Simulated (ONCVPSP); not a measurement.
# An ONCV potential for molybdenum, from input to tests

Aim: build the potential from the settings below, then test how well it stands in for the atom: other configurations, scattering, ghost states and the plane-wave cutoff that it needs.

Method: ONCVPSP 4.0.1.1 (patched build), PBEsol, scalar-relativistic.

## 1. Starting point

The settings as typed:

* element: molybdenum (Mo, Z = 42)
* type: optimised norm-conserving Vanderbilt (ONCV)
* frozen core: [Ar] 3d10
* valence charge: 14
* reference configuration: 4s2 4p6 4d5 5s1
* partial waves: 4s+5s: rc 1.45 bohr, ncon 3, nbas 6, qcut 6.3 1/bohr, 3 projectors, debl 0.4 Ha; 4p: rc 2.05 bohr, ncon 3, nbas 7, qcut 8.5 1/bohr, 2 projectors, debl 1.8 Ha; 4d: rc 2.05 bohr, ncon 4, nbas 8, qcut 7.1 1/bohr, 2 projectors, debl 3.1 Ha
* local potential: polynomial inside 1.05 bohr (lpopt 2, dvloc0 2 Ha)
* core correction: Teter function, fcfact 3.75, rcfact 1.2

The outer shells as boxes (Hund's rule for the drawing; the calculation is spin-unpolarised):

```
[Ar] core
3d [↑↓][↑↓][↑↓][↑↓][↑↓]
4s [↑↓]
4p [↑↓][↑↓][↑↓]
4d [↑ ][↑ ][↑ ][↑ ][↑ ]
5s [↑ ]
```

An earlier all-electron run gives the scale for the radii.

All-electron outer shells of the reference configuration (PBEsol, scalar-relativistic, ld1.x):

| shell | level (eV) | outermost node (bohr) | outermost maximum (bohr) |
| --- | --- | --- | --- |
| 3d | -220.99 | – | 0.32 |
| 4s | -64.30 | 0.51 | 0.99 |
| 4p | -38.46 | 0.52 | 1.06 |
| 5s | -4.12 | 1.34 | 2.93 |
| 4d | -3.77 | 0.53 | 1.38 |
| 5p | -1.01 | 1.54 | 4.05 |

## 2. The generation run

Mo.dat reads:

```
# ATOM AND REFERENCE CONFIGURATION
# atsym  z   nc   nv     iexc    psfile
  Mo 42.00    6    4  -116133      upf
#
#   n    l    f
    1    0    2.00
    2    0    2.00
    2    1    6.00
    3    0    2.00
    3    1    6.00
    3    2   10.00
    4    0    2.00
    4    1    6.00
    4    2    5.00
    5    0    1.00
#
# PSEUDOPOTENTIAL AND OPTIMIZATION
# lmax
    2
#
#   l,   rc,      ep,       ncon, nbas, qcut
    0    1.45    0.00    3    6    6.30
    1    2.05    0.00    3    7    8.50
    2    2.05    0.00    4    8    7.10
#
# LOCAL POTENTIAL
# lloc, lpopt,  rc(5),   dvloc0
    4    2    1.05    2.00
#
# VANDERBILT-KLEINMAN-BYLANDER PROJECTORs
# l, nproj, debl
    0    3    0.40
    1    2    1.80
    2    2    3.10
#
# MODEL CORE CHARGE
# icmod, fcfact, rcfact
    3    3.75    1.20
#
# LOG DERIVATIVE ANALYSIS
# epsh1, epsh2, depsh
   -4.00    5.00    0.02
#
# OUTPUT GRID
# rlmax, drl
    6.00    0.01
#
# TEST CONFIGURATIONS
# ncnf
    4
# nvcnf
#   n    l    f
    4
    4    0    2.00
    4    1    6.00
    4    2    5.00
    5    0    0.00
#
    4
    4    0    2.00
    4    1    6.00
    4    2    4.00
    5    0    0.00
#
    4
    4    0    2.00
    4    1    6.00
    4    2    3.00
    5    0    0.00
#
    4
    4    0    2.00
    4    1    6.00
    4    2    5.50
    5    0    0.50
#
```

Command:

```sh
$ oncvpsp.x < Mo.dat > Mo.out
```

What the program wrote to Mo.out (without the consistency checks and plot data):

```text
ONCVPSP  (Optimized Norm-Conservinng Vanderbilt PSeudopotential)
scalar-relativistic version 4.0.1.1, modified

#   n    l    f        energy (Ha)
    1    0    2.00    -7.2801410E+02
    2    0    2.00    -1.0282691E+02
    2    1    6.00    -9.1944071E+01
    3    0    2.00    -1.7492438E+01
    3    1    6.00    -1.3926851E+01
    3    2   10.00    -8.1210465E+00
    4    0    2.00    -2.3630637E+00
    4    1    6.00    -1.4132344E+00
    4    2    5.00    -1.3851641E-01
    5    0    1.00    -1.5137819E-01

Reference configufation results
  iterations    26
  all-electron total energy (Ha)   -4.04643743D+03

Begin loop to  construct optimized pseudo wave functions
and semi-local pseudopoentials for all angular momenta

   Wellstate for l =  0  n =  6
     eigenvalue =   0.2486
     asymptotic potential =   0.7486
     half-point radius =  8.3569

Calculating optimized projector #   1

 for l=   0

    Fraction of norm inside rc  0.828753
    Optimizing pswf for qcut=   6.31 a_B^-1,  ecut=  19.90 Ha
    Residual kinetic energy error=  3.66D-04 Ha

    Energy error per electron        Cutoff
         Ha          eV             Ha
         0.01000     0.27211       13.82
         0.00100     0.02721       18.08
         0.00010     0.00272       43.24
         0.00001     0.00027       92.73

Calculating optimized projector #   2

 for l=   0

    Fraction of norm inside rc  0.035903
    Optimizing pswf for qcut=   6.31 a_B^-1,  ecut=  19.90 Ha
    Residual kinetic energy error=  1.12D-04 Ha

    Energy error per electron        Cutoff
         Ha          eV             Ha
         0.01000     0.27211        9.87
         0.00100     0.02721       15.82
         0.00010     0.00272       20.33
         0.00001     0.00027       45.70

Calculating optimized projector #   3

 for l=   0

    Fraction of norm inside rc  0.023200
    Optimizing pswf for qcut=   6.31 a_B^-1,  ecut=  19.90 Ha
    Residual kinetic energy error=  9.73D-05 Ha

    Energy error per electron        Cutoff
         Ha          eV             Ha
         0.01000     0.27211        8.73
         0.00100     0.02721       15.51
         0.00010     0.00272       19.99
         0.00001     0.00027       34.62

   Wellstate for l =  1  n =  6
     eigenvalue =   0.3868
     asymptotic potential =   0.8868
     half-point radius =  7.8195

Calculating optimized projector #   1

 for l=   1

    Fraction of norm inside rc  0.946157
    Optimizing pswf for qcut=   8.49 a_B^-1,  ecut=  36.05 Ha
    Residual kinetic energy error=  2.15D-09 Ha

    Energy error per electron        Cutoff
         Ha          eV             Ha
         0.01000     0.27211        9.31
         0.00100     0.02721       11.85
         0.00010     0.00272       18.95
         0.00001     0.00027       25.14

Calculating optimized projector #   2

 for l=   1

    Fraction of norm inside rc  0.053184
    Optimizing pswf for qcut=   8.49 a_B^-1,  ecut=  36.05 Ha
    Residual kinetic energy error=  6.45D-10 Ha

    Energy error per electron        Cutoff
         Ha          eV             Ha
         0.01000     0.27211        6.95
         0.00100     0.02721        9.94
         0.00010     0.00272       12.48
         0.00001     0.00027       22.30

   Wellstate for l =  2  n =  6
     eigenvalue =   2.9615
     asymptotic potential =   3.4615
     half-point radius =  3.3035

Calculating optimized projector #   1

 for l=   2

    Fraction of norm inside rc  0.618756
    Optimizing pswf for qcut=   7.11 a_B^-1,  ecut=  25.25 Ha
    Residual kinetic energy error=  1.15D-06 Ha

    Energy error per electron        Cutoff
         Ha          eV             Ha
         0.01000     0.27211       13.14
         0.00100     0.02721       17.23
         0.00010     0.00272       20.40
         0.00001     0.00027       22.91

Calculating optimized projector #   2

 for l=   2

    Fraction of norm inside rc  0.220330
    Optimizing pswf for qcut=   7.11 a_B^-1,  ecut=  25.25 Ha
    Residual kinetic energy error=  1.74D-05 Ha

    Energy error per electron        Cutoff
         Ha          eV             Ha
         0.01000     0.27211       16.68
         0.00100     0.02721       20.42
         0.00010     0.00272       23.22
         0.00001     0.00027       27.76

Construct Vanderbilt / Kleinmman-Bylander projectors

B matrix Hermiticity error, ll=   0
   1   2    1.9700E-04
   1   3   -1.9293E-04
   2   3    8.8076E-06

  Orthonormal projector coefficients -1.2345E+02  7.9406E+00  1.7964E+00

B matrix Hermiticity error, ll=   1
   1   2   -1.1755E-04

  Orthonormal projector coefficients  3.1233E+00  8.9485E-01

B matrix Hermiticity error, ll=   2
   1   2   -2.2148E-04

  Orthonormal projector coefficients -1.1088E+00  8.0810E-01

Model core correction analysis
  based on d2Exc/dn_idn_j

d2excae - all-electron derivatives

   -3.330293D-02   -2.951345D-02   -1.480972D-02   -1.821218D-03
   -2.951372D-02   -2.772020D-02   -1.632821D-02   -2.368254D-03
   -1.481001D-02   -1.632834D-02   -1.771628D-02   -1.154727D-02
   -1.821172D-03   -2.367966D-03   -1.154232D-02   -2.863600D-02

d2excps - pseudofunction derivatives with no core correction

   -3.992238D-02   -3.388308D-02   -1.597914D-02   -2.414072D-03
   -3.388389D-02   -3.106600D-02   -1.736832D-02   -2.764887D-03
   -1.597953D-02   -1.736847D-02   -1.831660D-02   -1.161771D-02
   -2.414163D-03   -2.764628D-03   -1.161276D-02   -2.868542D-02

rms 2nd derivative error    2.493655E-03

rmatch, rhocmatch    0.7530   11.7038

Teter function model core charge with specified parameters

d2excps - pseudofunction derivatives with core correction

   -3.359907D-02   -3.021746D-02   -1.525597D-02   -1.887159D-03
   -3.021768D-02   -2.852379D-02   -1.683338D-02   -2.468104D-03
   -1.525626D-02   -1.683350D-02   -1.821595D-02   -1.155617D-02
   -1.887110D-03   -2.467821D-03   -1.155122D-02   -2.864219D-02

rms 2nd derivative error    4.266006E-04

Pseudoatom total energy  -68.284113

Diagnostic tests using Vanderbilt-Kleinman-Bylander pseudopotentials
  1 or more projectors used as specified by nproj input data

   l    rcore       rmatch      e in        delta e   norm test  slope test

   0   1.4540086   1.4981554  -2.3630637   0.0000709   1.0001623   1.0002051
   0   1.4540086   1.4981554  -0.1513782   0.0000035   1.0000405   1.0000542
   0   1.4540086   1.4981554   0.2486218  -0.0000109   1.0003745   1.0003745

   1   2.0570737   2.1195309  -1.4132344  -0.0000003   1.0001138   1.0001126
   1   2.0570737   2.1195309   0.3867656   0.0000164   1.0001535   1.0001535

   2   2.0570737   2.1195309  -0.1385164  -0.0000020   1.0000423   1.0000391
   2   2.0570737   2.1195309   2.9614836   0.0000500   1.0001033   1.0001033

 Testing for bound ghosts
   n   l    E NL Schr. Eq   E Basis Diag.   E Cutoff

       0                      -83.766564     89.43  WARNING - GHOST(-)
   1   0       -2.362993       -2.363044     89.43
   2   0       -0.151375        0.015353     89.43

   2   1       -1.413235       -1.413195     53.02

   3   2       -0.138518       -0.135607     81.37

 Testing for highly-localized positive-energy ghosts
       l    <radius>/rc     E Basis Diag.   E Cutoff

       0        0.823912       24.413105     89.43  WARNING - GHOST(+)

Test configuration 0

   n   l     f        eae           eps        diff
   1   0  2.0000 -728.01409776
   2   0  2.0000 -102.82691458
   2   1  6.0000  -91.94407071
   3   0  2.0000  -17.49243758
   3   1  6.0000  -13.92685075
   3   2 10.0000   -8.12104653
   4   0  2.0000   -2.36306370   -2.36299281    7.09D-05
   4   1  6.0000   -1.41323439   -1.41323466   -2.68D-07
   4   2  5.0000   -0.13851641   -0.13851840   -1.99D-06
   5   0  1.0000   -0.15137819   -0.15137469    3.50D-06

    Total energies and differences
      AE_ref= -4.04643743D+03  AE_tst= -4.04643743D+03  dif=  0.00D+00
      PS_ref= -6.82841131D+01  PS_tst= -6.82841131D+01  dif=  2.27D-13
      PSP excitation error= -2.27D-13

Test configuration 1

   n   l     f        eae           eps        diff
   1   0  2.0000 -728.26218651
   2   0  2.0000 -103.07097337
   2   1  6.0000  -92.18839554
   3   0  2.0000  -17.73761717
   3   1  6.0000  -14.17201269
   3   2 10.0000   -8.36588715
   4   0  2.0000   -2.61121366   -2.61190557   -6.92D-04
   4   1  6.0000   -1.66278822   -1.66313647   -3.48D-04
   4   2  5.0000   -0.38273198   -0.38273171    2.74D-07

    Total energies and differences
      AE_ref= -4.04643743D+03  AE_tst= -4.04618367D+03  dif=  2.54D-01
      PS_ref= -6.82841131D+01  PS_tst= -6.80302979D+01  dif=  2.54D-01
      PSP excitation error= -6.27D-05

Test configuration 2

   n   l     f        eae           eps        diff
   1   0  2.0000 -728.69763070
   2   0  2.0000 -103.51078063
   2   1  6.0000  -92.62786221
   3   0  2.0000  -18.17523779
   3   1  6.0000  -14.60962477
   3   2 10.0000   -8.80393089
   4   0  2.0000   -3.03861187   -3.03856307    4.88D-05
   4   1  6.0000   -2.08379263   -2.08380752   -1.49D-05
   4   2  4.0000   -0.76489285   -0.76482615    6.67D-05

    Total energies and differences
      AE_ref= -4.04643743D+03  AE_tst= -4.04561569D+03  dif=  8.22D-01
      PS_ref= -6.82841131D+01  PS_tst= -6.74623334D+01  dif=  8.22D-01
      PSP excitation error= -4.84D-05

Test configuration 3

   n   l     f        eae           eps        diff
   1   0  2.0000 -729.21747190
   2   0  2.0000 -104.03745427
   2   1  6.0000  -93.15408783
   3   0  2.0000  -18.69601102
   3   1  6.0000  -15.13036058
   3   2 10.0000   -9.32551467
   4   0  2.0000   -3.53630173   -3.53478700    1.51D-03
   4   1  6.0000   -2.57141715   -2.57061678    8.00D-04
   4   2  3.0000   -1.20836298   -1.20768845    6.75D-04

    Total energies and differences
      AE_ref= -4.04643743D+03  AE_tst= -4.04463358D+03  dif=  1.80D+00
      PS_ref= -6.82841131D+01  PS_tst= -6.64804900D+01  dif=  1.80D+00
      PSP excitation error=  2.25D-04

Test configuration 4

   n   l     f        eae           eps        diff
   1   0  2.0000 -727.97179903
   2   0  2.0000 -102.78156881
   2   1  6.0000  -91.89895471
   3   0  2.0000  -17.44763028
   3   1  6.0000  -13.88203089
   3   2 10.0000   -8.07600175
   4   0  2.0000   -2.32053008   -2.32102727   -4.97D-04
   4   1  6.0000   -1.37275180   -1.37301349   -2.62D-04
   4   2  5.5000   -0.10949767   -0.10947933    1.83D-05
   5   0  0.5000   -0.13846353   -0.13847627   -1.27D-05

    Total energies and differences
      AE_ref= -4.04643743D+03  AE_tst= -4.04642689D+03  dif=  1.05D-02
      PS_ref= -6.82841131D+01  PS_tst= -6.82735346D+01  dif=  1.06D-02
      PSP excitation error= -4.03D-05
```

It took 3.5 s on 1 thread of Intel Xeon 6975P-C, shared host.

All-electron and pseudo partial waves u(r) = r·R(r), from the program's wave files:

```csv
r (bohr),4p AE,4p PS,4d AE,4d PS
0.103,0.2971,0.0238,-0.1310,0.0020
0.205,-0.2564,0.0919,-0.3130,0.0150
0.308,-0.5330,0.1986,-0.3262,0.0479
0.410,-0.3856,0.3312,-0.2059,0.1042
0.513,-0.0389,0.4787,-0.0262,0.1841
0.615,0.3250,0.6241,0.1586,0.2801
0.718,0.6279,0.7566,0.3261,0.3853
0.820,0.8380,0.8624,0.4626,0.4873
0.923,0.9630,0.9362,0.5686,0.5790
1.025,1.0149,0.9735,0.6441,0.6520
1.128,1.0131,0.9760,0.6945,0.7045
1.230,0.9744,0.9484,0.7236,0.7354
1.332,0.9127,0.8975,0.7365,0.7480
1.435,0.8374,0.8301,0.7369,0.7461
1.538,0.7568,0.7540,0.7279,0.7340
1.640,0.6767,0.6759,0.7124,0.7155
1.743,0.5989,0.5988,0.6921,0.6932
1.845,0.5268,0.5268,0.6688,0.6690
1.948,0.4601,0.4601,0.6434,0.6434
2.050,0.4005,0.4005,0.6172,0.6171
2.153,0.3468,0.3467,0.5903,0.5902
2.255,0.2997,0.2997,0.5637,0.5637
2.358,0.2580,0.2579,0.5372,0.5372
2.460,0.2219,0.2218,0.5117,0.5116
2.562,0.1905,0.1904,0.4868,0.4868
2.665,0.1630,0.1630,0.4626,0.4626
```

Densities times 4π (e/bohr³); a dash where the program caps the true core:

```csv
r (bohr),pseudo valence,true core,model core
0.103,2.154,–,42.12
0.308,4.869,–,30.27
0.513,8.662,–,15.3
0.718,11.06,16.51,5.142
0.923,10.62,2.173,1.017
1.128,8.073,0.2871,0.08382
1.332,5.149,0.03963,0.0001797
1.538,2.959,0.005588,0.0008655
1.743,1.676,0.0008238,3.935e-05
1.948,0.9806,0.0001253,4e-05
2.153,0.6034,1.958e-05,8.578e-06
2.358,0.3911,3.089e-06,2.811e-06
2.562,0.2661,5.307e-07,2.123e-06
```

## 3. Transferability, from the output's test configurations

Energies count from the reference configuration 4s2 4p6 4d5 5s1; the error is all-electron less pseudo.

```tsv
valence configuration	charge	ΔE all-electron (eV)	error AE − PS (meV)
4s2 4p6 4d5 5s0	+1	6.905	-1.7
4s2 4p6 4d4 5s0	+2	22.360	-1.3
4s2 4p6 4d3 5s0	+3	49.085	+6.1
4s2 4p6 4d5.5 5s0.5	0	0.287	-1.1
```

## 4. Scattering by logarithmic derivatives

Taken from the files of the generation run. The phase is arctan(r·R′/R) of the radial function R, unwrapped, with energies in Ha. A pole is an energy at which the radial function vanishes at the test radius. The pseudo phase is shifted by a multiple of π to meet the all-electron one at the reference energy. Levels narrower than the energy grid can be missing from the poles. The last column is the largest difference on the grid between −0.5 and +0.5 Ha.

| channel | radius (bohr) | reference (Ha) | poles AE | poles PS | window around the reference with phases within 0.05 rad (Ha) | largest difference near zero (rad) |
| --- | --- | --- | --- | --- | --- | --- |
| s | 1.47 | -0.15 | -1.02 | -1.02 | the whole range | 0.000 |
| p | 2.08 | -1.41 | -1.17, 4.24 | -1.17, 4.19 | the whole range | 0.000 |
| d | 2.08 | -0.14 | 0.54 | 0.54 | the whole range | 0.000 |

Phases (rad) along the scan:

```csv
E (Ha),d AE,d PS,s AE,s PS
-3.98,1.360,1.360,0.642,0.643
-3.50,1.341,1.341,0.047,0.047
-3.02,1.317,1.317,-0.732,-0.732
-2.54,1.284,1.284,-1.163,-1.163
-2.06,1.234,1.234,-1.367,-1.367
-1.58,1.148,1.148,-1.483,-1.483
-1.10,0.959,0.960,-1.560,-1.560
-0.62,0.276,0.276,-1.619,-1.619
-0.14,-1.082,-1.082,-1.670,-1.670
0.34,-1.489,-1.489,-1.718,-1.718
0.82,-1.662,-1.661,-1.769,-1.769
1.30,-1.812,-1.812,-1.827,-1.827
1.78,-2.055,-2.054,-1.901,-1.901
2.26,-2.769,-2.768,-2.003,-2.003
2.74,-3.949,-3.949,-2.161,-2.161
3.22,-4.353,-4.353,-2.434,-2.434
3.70,-4.504,-4.504,-2.914,-2.913
4.18,-4.585,-4.585,-3.520,-3.520
4.66,-4.638,-4.637,-3.952,-3.951
```

## 5. Plane-wave cutoff and ghosts

From the same output: the cutoffs (Ha) at which the residual kinetic energy of the hardest occupied pseudo-wave falls to 1 and 0.1 mHa per electron are 18 Ha and 43 Ha.

The program's own ghost test: GHOST(-) flagged for s at -2279.4 eV; GHOST(+) flagged for s at 664.3 eV.

Cutoff (Ha) at which the first wave of each channel reaches a given error (Ha per electron):

```csv
error,s,p,d
1.0e-02,13.8,9.3,13.1
3.2e-03,16.0,10.7,15.4
1.0e-03,18.1,11.8,17.2
3.2e-04,20.8,13.5,18.8
1.0e-04,43.2,19.0,20.4
3.2e-05,63.9,22.7,21.8
1.0e-05,92.7,25.1,22.9
```

## 6. Results

| quantity | value |
| --- | --- |
| cutoffs for 1 and 0.1 mHa per electron, occupied waves | 18 Ha and 43 Ha |
| bound ghosts | s at -2279.40 eV |
| GHOST(+) flags | s at 664 eV |
| largest test error (AE − PS) | +6.1 meV, for 4s2 4p6 4d3 5s0 |
| largest phase difference near zero energy, channels read | 0.000 rad |
| rms error of d²Exc/dn², without and with the model core | 2.49 and 0.43 mHa |

It has a bound ghost (s), a state that the atom doesn't have, and that rules the file out. The worst unpolarised test, 4s2 4p6 4d3 5s0, is off by 6.1 meV on 49.1 eV; by total energies transferability rates as good. Atomic tests can pass in spite of a ghost, since they solve only for the levels asked. The potential is of middling hardness: the looser tolerance needs 18 Ha. Near zero energy the phases of the channels with partial waves agree within 0.001 rad. The program also flags highly localised states, GHOST(+) (s). All of this concerns the isolated atom, not yet a solid.
